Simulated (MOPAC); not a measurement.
# CH4ClFO2Ti (SMILES C[O][Ti]([OH])([F])[Cl]): levels of theory compared

Wanted: a comparison of 3 runs (PM6, PM6-D3H4, PM7) of CH4ClFO2Ti. 

The results are computed with MOPAC 23.2.5.

4 further runs of the same task are left out: 3 that didn't finish, 1 set aside as unsound or not needed.

## 1. The system as given

CH4ClFO2Ti has 10 atoms, charge 0, and is taken as a singlet. SMILES: `C[O][Ti]([OH])([F])[Cl]`. The shape comes from a force field and isn't a relaxed structure. This is one conformer, not always the lowest.

Bond lengths: C1–O2 1.463 Å, O2–Ti3 1.963 Å, Ti3–O4 2.039 Å, Ti3–F5 1.892 Å, Ti3–Cl6 2.364 Å, C1–H7 1.113 Å, C1–H8 1.111 Å, C1–H9 1.085 Å, O4–H10 1.007 Å. Some angles: C1–O2–Ti3 106.0°, O2–Ti3–O4 110.3°, O2–Ti3–F5 110.7°, O2–Ti3–Cl6 109.5°, O4–Ti3–F5 110.1°, O4–Ti3–Cl6 106.7°, F5–Ti3–Cl6 109.6°, O2–C1–H7 107.0°, O2–C1–H8 106.9°, O2–C1–H9 106.2°.

## 2. Energy and gradient at PM6 (run 1)

Input file calc.mop:

```
PM6 1SCF BONDS GRADIENTS DISP AUX(PRECISION=6) THREADS=1
CH4ClFO2Ti, PM6

C      0.024200 1    -1.492000 1     0.546700 1
O     -1.121400 1    -0.617200 1     0.298700 1
Ti    -0.372100 1     1.149700 1    -0.114500 1
O      1.192600 1     0.967600 1    -1.409600 1
F     -1.697300 1     2.281500 1    -0.851000 1
Cl     0.491700 1     2.121000 1     1.860100 1
H      0.699800 1    -0.953500 1     1.247800 1
H      0.538800 1    -1.632900 1    -0.427900 1
H     -0.373100 1    -2.387500 1     1.012400 1
H      0.699800 1     0.512100 1    -2.159800 1
```

Command:

```sh
$ mopac calc.mop
```

calc.out:

```text
MOPAC v23.2.5
PM6 CALCULATION RESULTS
[...]
           Empirical Formula: C H4 O2 Ti F Cl  =    10 atoms
      MOLECULAR POINT GROUP   :   C1
[...]
     SCF FIELD WAS ACHIEVED
[...]
                              SUM =       -229.56997 KCAL/MOL = FINAL HEAT OF FORMATION
          TOTAL ENERGY            =      -1557.48564 EV
          ELECTRONIC ENERGY       =      -4374.84371 EV
          CORE-CORE REPULSION     =       2817.35807 EV
          COSMO AREA              =        145.95 SQUARE ANGSTROMS
          COSMO VOLUME            =        142.69 CUBIC ANGSTROMS
          GRADIENT NORM           =        113.54820          =       35.90709 PER ATOM
          IONIZATION POTENTIAL    =         11.501523 EV
          HOMO LUMO ENERGIES (EV) =        -11.502 -2.792
          NO. OF FILLED LEVELS    =         19
          MOLECULAR WEIGHT        =        150.3928         POINT GROUP:  C1
[...]
 DIPOLE           X         Y         Z       TOTAL
 POINT-CHG.     1.487    -4.157    -0.471     4.440
 HYBRID        -0.661     0.454    -0.393     0.893
 SUM            0.825    -3.703    -0.864     3.891
[...]
 * JOB ENDED NORMALLY *
[...]
```

Run time: 0.04 s. Hardware: 1 thread of Arm Neoverse N1, shared host.

## 3. Energy and forces at PM6-D3H4 (run 2)

Input file input.mop:

```
PM6-D3H4 1SCF BONDS GRADIENTS DISP THREADS=1 AUX(PRECISION=6)
CH4ClFO2Ti charge 0

C      0.024200 1    -1.492000 1     0.546700 1
O     -1.121400 1    -0.617200 1     0.298700 1
Ti    -0.372100 1     1.149700 1    -0.114500 1
O      1.192600 1     0.967600 1    -1.409600 1
F     -1.697300 1     2.281500 1    -0.851000 1
Cl     0.491700 1     2.121000 1     1.860100 1
H      0.699800 1    -0.953500 1     1.247800 1
H      0.538800 1    -1.632900 1    -0.427900 1
H     -0.373100 1    -2.387500 1     1.012400 1
H      0.699800 1     0.512100 1    -2.159800 1
```

Command:

```sh
$ mopac input.mop
```

input.out:

```text
MOPAC v23.2.5
PM6-D3H4 CALCULATION RESULTS
[...]
           Empirical Formula: C H4 O2 Ti F Cl  =    10 atoms
      MOLECULAR POINT GROUP   :   C1
[...]
     SCF FIELD WAS ACHIEVED
[...]
                              SUM =       -226.41293 KCAL/MOL = FINAL HEAT OF FORMATION
          TOTAL ENERGY            =      -1557.48564 EV
          ELECTRONIC ENERGY       =      -4374.84371 EV
          CORE-CORE REPULSION     =       2817.35807 EV
          COSMO AREA              =        145.95 SQUARE ANGSTROMS
          COSMO VOLUME            =        142.69 CUBIC ANGSTROMS
          GRADIENT NORM           =        115.29796          =       36.46042 PER ATOM
          IONIZATION POTENTIAL    =         11.501523 EV
          HOMO LUMO ENERGIES (EV) =        -11.502 -2.792
          NO. OF FILLED LEVELS    =         19
          MOLECULAR WEIGHT        =        150.3928         POINT GROUP:  C1
[...]
 DIPOLE           X         Y         Z       TOTAL
 POINT-CHG.     1.487    -4.157    -0.471     4.440
 HYBRID        -0.661     0.454    -0.393     0.893
 SUM            0.825    -3.703    -0.864     3.891
[...]
 * JOB ENDED NORMALLY *
[...]
```

Run time: 0.06 s. Hardware: 1 thread of Arm Neoverse N1, shared host.

## 4. Energy and forces at PM7 (run 3)

Input file job.mop:

```
PM7 1SCF DISP GRADIENTS BONDS AUX(PRECISION=9) THREADS=1
CH4ClFO2Ti, PM7

C 0.024200 1 -1.492000 1 0.546700 1
O -1.121400 1 -0.617200 1 0.298700 1
Ti -0.372100 1 1.149700 1 -0.114500 1
O 1.192600 1 0.967600 1 -1.409600 1
F -1.697300 1 2.281500 1 -0.851000 1
Cl 0.491700 1 2.121000 1 1.860100 1
H 0.699800 1 -0.953500 1 1.247800 1
H 0.538800 1 -1.632900 1 -0.427900 1
H -0.373100 1 -2.387500 1 1.012400 1
H 0.699800 1 0.512100 1 -2.159800 1
```

Command:

```sh
$ mopac job.mop
```

job.out:

```text
MOPAC v23.2.5
PM7 CALCULATION RESULTS
[...]
           Empirical Formula: C H4 O2 Ti F Cl  =    10 atoms
      MOLECULAR POINT GROUP   :   C1
[...]
     SCF FIELD WAS ACHIEVED
[...]
                              SUM =       -227.78128 KCAL/MOL = FINAL HEAT OF FORMATION
          TOTAL ENERGY            =      -1583.02821 EV
          ELECTRONIC ENERGY       =      -4453.69687 EV
          CORE-CORE REPULSION     =       2870.66866 EV
          COSMO AREA              =        145.95 SQUARE ANGSTROMS
          COSMO VOLUME            =        142.69 CUBIC ANGSTROMS
          GRADIENT NORM           =        143.66174          =       45.42983 PER ATOM
          IONIZATION POTENTIAL    =         11.100111 EV
          HOMO LUMO ENERGIES (EV) =        -11.100 -2.213
          NO. OF FILLED LEVELS    =         19
          MOLECULAR WEIGHT        =        150.3928         POINT GROUP:  C1
[...]
 DIPOLE           X         Y         Z       TOTAL
 POINT-CHG.     1.700    -3.322     0.413     3.754
 HYBRID        -0.614     0.510    -0.423     0.903
 SUM            1.086    -2.812    -0.010     3.014
[...]
 * JOB ENDED NORMALLY *
[...]
```

Wall time 0.06 s (1 thread of Arm Neoverse N1, shared host).

## 5. The series

```
run     level  heat of formation (kcal/mol)  dipole moment (D)  HOMO energy (eV)  LUMO energy (eV)  wall time
  1       PM6                       -229.57               3.89            -11.50             -2.79     0.04 s
  2  PM6-D3H4                       -226.41               3.89            -11.50             -2.79     0.06 s
  3       PM7                       -227.78               3.01            -11.10             -2.21     0.06 s
```

## 6. What came out

```
                                        quantity            value
                             run 3: total energy     -58.17521 Eh
                            run 3: dipole moment           3.01 D
                              run 3: HOMO energy        -11.10 eV
                              run 3: LUMO energy         -2.21 eV
                            run 3: HOMO–LUMO gap          8.89 eV
                        run 3: dispersion energy     -3.49 kJ/mol
run 3: heat of formation at this unrelaxed shape  -227.8 kcal/mol
                 run 3: largest force on an atom       3.606 eV/Å
```

**Reading.** The dipole moment (its size) runs from 3.01 D (PM7) to 3.89 D (PM6). The HOMO–LUMO gap runs from 8.71 eV (PM6) to 8.89 eV (PM7). Force-field and semi-empirical energies have zeros of their own, so their totals don't compare. All runs together took 0.16 s, the longest 0.06 s.
